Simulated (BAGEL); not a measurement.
# doublet BH2S2F−: levels of theory compared

Aim: a comparison of 4 runs (UHF/STO-3G, ROHF/6-31G*, ROHF/6-311+G**, UHF/6-311+G**) of doublet BH2S2F−. 

The calculation is run with BAGEL 1.2.2.

### 1 The system as given

The species is BH2S2F− (6 atoms), meant as a doublet with charge -1. SMILES of the parent species: `FB(S)S`. Geometry: relaxed at PBE0-D4/def2-TZVP. This is one conformer, not always the lowest. That shape belongs to the parent species and isn't relaxed for this state.

Bond lengths: F1–B2 1.328 Å, B2–S3 1.805 Å, B2–S4 1.805 Å, S3–H5 1.343 Å, S4–H6 1.343 Å. Angles: F1–B2–S3 120.5°, F1–B2–S4 120.5°, S3–B2–S4 119.0°, B2–S3–H5 94.6°, B2–S4–H6 94.6°.

### 2 A single-point energy at UHF/STO-3G (density fitting with qzvpp-jkfit) (run 1)

File job.json:

```json
{ "bagel": [

{
  "title": "molecule",
  "basis": "sto-3g",
  "df_basis": "qzvpp-jkfit",
  "angstrom": true,
  "geometry": [
    { "atom": "F", "xyz": [   -0.456900,   -0.765900,    1.012900 ] },
    { "atom": "B", "xyz": [   -0.001000,   -0.023800,    0.010100 ] },
    { "atom": "S", "xyz": [    1.755200,   -0.026800,   -0.408100 ] },
    { "atom": "S", "xyz": [   -1.127900,    1.003700,   -0.956200 ] },
    { "atom": "H", "xyz": [    2.093900,   -0.896800,    0.557800 ] },
    { "atom": "H", "xyz": [   -2.221100,    0.645500,   -0.262500 ] }
  ]
},
{ "title": "uhf", "charge": -1, "nopen": 1 },
{ "title": "print", "file": "orbitals.molden", "orbitals": true }

]}
```

Started as:

```
BAGEL_NUM_THREADS=1 BAGEL job.json > job.out
```

The log of the run:

```text
* using 1 threads per process

  ===============================================================
  ===============================================================

  *** Geometry ***

  { "atom" : "F", "xyz" : [     -0.863416,     -1.447341,      1.914104 ] },
  { "atom" : "B", "xyz" : [     -0.001890,     -0.044975,      0.019086 ] },
  { "atom" : "S", "xyz" : [      3.316847,     -0.050645,     -0.771197 ] },
  { "atom" : "S", "xyz" : [     -2.131422,      1.896718,     -1.806956 ] },
  { "atom" : "H", "xyz" : [      3.956898,     -1.694706,      1.054089 ] },
  { "atom" : "H", "xyz" : [     -4.197271,      1.219818,     -0.496053 ] },

  Number of auxiliary basis functions:      444

  Since a DF basis is specified, we compute 2- and 3-index integrals:
    o Being stored without compression. Storage requirement is 0.003 GB

  Number of basis functions:       30
  Number of electrons      :       48

    * METHOD: MOLECULE                             0.16

  *** Open-shell HF ***

  === Nuclear Repulsion ===
   187.0368817544

      * DIIS with orbital gradients will be used.

  === UHF iteration (sto-3g) ===
      0       -909.71513381          0.02465950           0.06
      1       -909.78262731          0.00443235           0.05
      2       -909.78546203          0.00120256           0.05
      3       -909.78588347          0.00020338           0.05
      4       -909.78594188          0.00008572           0.03
      5       -909.78596353          0.00001878           0.03
      6       -909.78596613          0.00000451           0.03
      7       -909.78596646          0.00000082           0.04
      8       -909.78596651          0.00000020           0.04
      9       -909.78596652          0.00000008           0.05
     10       -909.78596652          0.00000003           0.05
     11       -909.78596653          0.00000001           0.05
    * SCF iteration converged.

    * S^2 (UHF) is 0.7615

    * Permanent dipole moment:
           (    0.006194,     0.010252,    -0.013772) a.u.

    * METHOD: UHF                                  0.66

    * METHOD: PRINT                                0.00

  ===============================================================
```

Run time: 1.8 s. Hardware: 1 thread of Intel Xeon 6975P-C (Granite Rapids), shared host; peak memory 0.08 GiB.

### 3 The energy at ROHF/6-31G(d) (density fitting with qzvpp-jkfit, spherical functions) (run 2)

File job.json:

```json
{ "bagel" : [

{
  "title" : "molecule",
  "basis" : "6-31gs.json",
  "df_basis" : "qzvpp-jkfit",
  "angstrom" : "true",
  "geometry" : [
    { "atom" : "F", "xyz" : [      -0.456900,      -0.765900,       1.012900 ] },
    { "atom" : "B", "xyz" : [      -0.001000,      -0.023800,       0.010100 ] },
    { "atom" : "S", "xyz" : [       1.755200,      -0.026800,      -0.408100 ] },
    { "atom" : "S", "xyz" : [      -1.127900,       1.003700,      -0.956200 ] },
    { "atom" : "H", "xyz" : [       2.093900,      -0.896800,       0.557800 ] },
    { "atom" : "H", "xyz" : [      -2.221100,       0.645500,      -0.262500 ] }
  ]
},

{ "title" : "rohf", "charge" : -1, "nopen" : 1 },

{ "title" : "print", "file" : "orbitals.molden", "orbitals" : "true" }

]}
```

The basis set 6-31G* is read from a file made from the Basis Set Exchange's data (not shown).

Started as:

```
BAGEL_NUM_THREADS=1 BAGEL job.json > job.out
```

The log of the run:

```text
* using 1 threads per process

  ===============================================================
  ===============================================================

  *** Geometry ***

  { "atom" : "F", "xyz" : [     -0.863416,     -1.447341,      1.914104 ] },
  { "atom" : "B", "xyz" : [     -0.001890,     -0.044975,      0.019086 ] },
  { "atom" : "S", "xyz" : [      3.316847,     -0.050645,     -0.771197 ] },
  { "atom" : "S", "xyz" : [     -2.131422,      1.896718,     -1.806956 ] },
  { "atom" : "H", "xyz" : [      3.956898,     -1.694706,      1.054089 ] },
  { "atom" : "H", "xyz" : [     -4.197271,      1.219818,     -0.496053 ] },

  Number of auxiliary basis functions:      444

  Since a DF basis is specified, we compute 2- and 3-index integrals:
    o Being stored without compression. Storage requirement is 0.016 GB

  Number of basis functions:       68
  Number of electrons      :       48

    * METHOD: MOLECULE                             0.18

  *** Open-shell HF ***

  === Nuclear Repulsion ===
   187.0368817544

      * DIIS with orbital gradients will be used.

  === ROHF iteration (6-31gs.json) ===
      0       -920.15819102          0.03566674           0.07
      1       -920.28113374          0.01968562           0.07
      2       -920.30715873          0.01055936           0.07
      3       -920.31723333          0.00115022           0.07
      4       -920.31749693          0.00040220           0.08
      5       -920.31755700          0.00006463           0.07
      6       -920.31756643          0.00001462           0.07
      7       -920.31757088          0.00000743           0.07
      8       -920.31757127          0.00000242           0.07
      9       -920.31757162          0.00000063           0.07
     10       -920.31757185          0.00000024           0.07
     11       -920.31757189          0.00000011           0.07
     12       -920.31757188          0.00000006           0.07
     13       -920.31757189          0.00000005           0.07
     14       -920.31757189          0.00000003           0.07
     15       -920.31757189          0.00000001           0.06
     16       -920.31757189          0.00000001           0.06
    * SCF iteration converged.

    * S^2 (ROHF) is 0.7500

    * Permanent dipole moment:
           (    0.173361,     0.282369,    -0.381464) a.u.

    * METHOD: ROHF                                 1.27

    * METHOD: PRINT                                0.01

  ===============================================================
```

Run time: 2.3 s. Hardware: 1 thread of Intel Xeon 6975P-C (Granite Rapids), shared host; peak memory 0.094 GiB.

Run 3 isn't shown in full; the table further down has it.

### 4 A single-point energy at UHF/6-311+G(d,p) (density fitting with qzvpp-jkfit) (run 4)

File job.json:

```json
{ "bagel": [

{
  "title": "molecule",
  "basis": "6-311+gss.json",
  "df_basis": "qzvpp-jkfit",
  "angstrom": "true",
  "geometry": [
    { "atom": "F", "xyz": [   -0.456900,   -0.765900,    1.012900 ] },
    { "atom": "B", "xyz": [   -0.001000,   -0.023800,    0.010100 ] },
    { "atom": "S", "xyz": [    1.755200,   -0.026800,   -0.408100 ] },
    { "atom": "S", "xyz": [   -1.127900,    1.003700,   -0.956200 ] },
    { "atom": "H", "xyz": [    2.093900,   -0.896800,    0.557800 ] },
    { "atom": "H", "xyz": [   -2.221100,    0.645500,   -0.262500 ] }
  ]
},
{
  "title": "uhf",
  "charge": -1,
  "nopen": 1
},
{
  "title": "print",
  "file": "orbitals.molden",
  "orbitals": "true"
}

]}
```

The basis set 6-311+G** is read from a file made from the Basis Set Exchange's data (not shown).

Started as:

```
BAGEL_NUM_THREADS=1 BAGEL job.json > job.out
```

The log of the run:

```text
* using 1 threads per process

  ===============================================================
  ===============================================================

  *** Geometry ***

  { "atom" : "F", "xyz" : [     -0.863416,     -1.447341,      1.914104 ] },
  { "atom" : "B", "xyz" : [     -0.001890,     -0.044975,      0.019086 ] },
  { "atom" : "S", "xyz" : [      3.316847,     -0.050645,     -0.771197 ] },
  { "atom" : "S", "xyz" : [     -2.131422,      1.896718,     -1.806956 ] },
  { "atom" : "H", "xyz" : [      3.956898,     -1.694706,      1.054089 ] },
  { "atom" : "H", "xyz" : [     -4.197271,      1.219818,     -0.496053 ] },

  Number of auxiliary basis functions:      444

  Since a DF basis is specified, we compute 2- and 3-index integrals:
    o Being stored without compression. Storage requirement is 0.048 GB

  Number of basis functions:      116
  Number of electrons      :       48

    * METHOD: MOLECULE                             0.19

  *** Open-shell HF ***

  === Nuclear Repulsion ===
   187.0368817544

      * DIIS with orbital gradients will be used.

  === UHF iteration (6-311+gss.json) ===
      0       -920.21416873          0.04011961           0.19
      1       -920.37375370          0.02795616           0.17
      2       -920.42750863          0.01764505           0.17
      3       -920.45911402          0.00164614           0.18
      4       -920.46628662          0.00083880           0.18
      5       -920.46909084          0.00033299           0.16
      6       -920.47035658          0.00012340           0.17
      7       -920.47057427          0.00003184           0.16
      8       -920.47059288          0.00001694           0.18
      9       -920.47059697          0.00000910           0.20
     10       -920.47059801          0.00000615           0.15
     11       -920.47059908          0.00000348           0.15
     12       -920.47059931          0.00000092           0.16
     13       -920.47059931          0.00000042           0.19
     14       -920.47059931          0.00000019           0.20
     15       -920.47059932          0.00000011           0.19
     16       -920.47059932          0.00000005           0.18
     17       -920.47059932          0.00000003           0.21
     18       -920.47059932          0.00000002           0.19
     19       -920.47059932          0.00000001           0.17
     20       -920.47059932          0.00000001           0.17
    * SCF iteration converged.

    * S^2 (UHF) is 0.7508

    * Permanent dipole moment:
           (    0.215852,     0.349321,    -0.472306) a.u.

    * METHOD: UHF                                  3.91

    * METHOD: PRINT                                0.02

  ===============================================================
```

Run time: 5.4 s. Hardware: 1 thread of Intel Xeon 6975P-C (Granite Rapids), shared host; peak memory 0.15 GiB.

### 5 Overview of the runs

| run | level | energy (Eh) | ⟨S²⟩ | wall time |
| --- | --- | --- | --- | --- |
| 1 | UHF/STO-3G (density fitting with qzvpp-jkfit) | -909.785967 | 0.761 | 1.8 s |
| 2 | ROHF/6-31G* (density fitting with qzvpp-jkfit, spherical functions) | -920.317572 | 0.750 | 2.3 s |
| 3 | ROHF/6-311+G** (density fitting with qzvpp-jkfit) | -920.470449 | 0.750 | 4.5 s |
| 4 | UHF/6-311+G** (density fitting with qzvpp-jkfit) | -920.470599 | 0.751 | 5.4 s |

### 6 Outcome

```
           quantity          value
run 4: total energy  -920.47060 Eh
        run 4: ⟨S²⟩          0.751
```

**Reading.** In run 1 the basis is minimal, so dipoles, gaps and forces are rough. All runs together took 14 s, the longest 5.4 s.
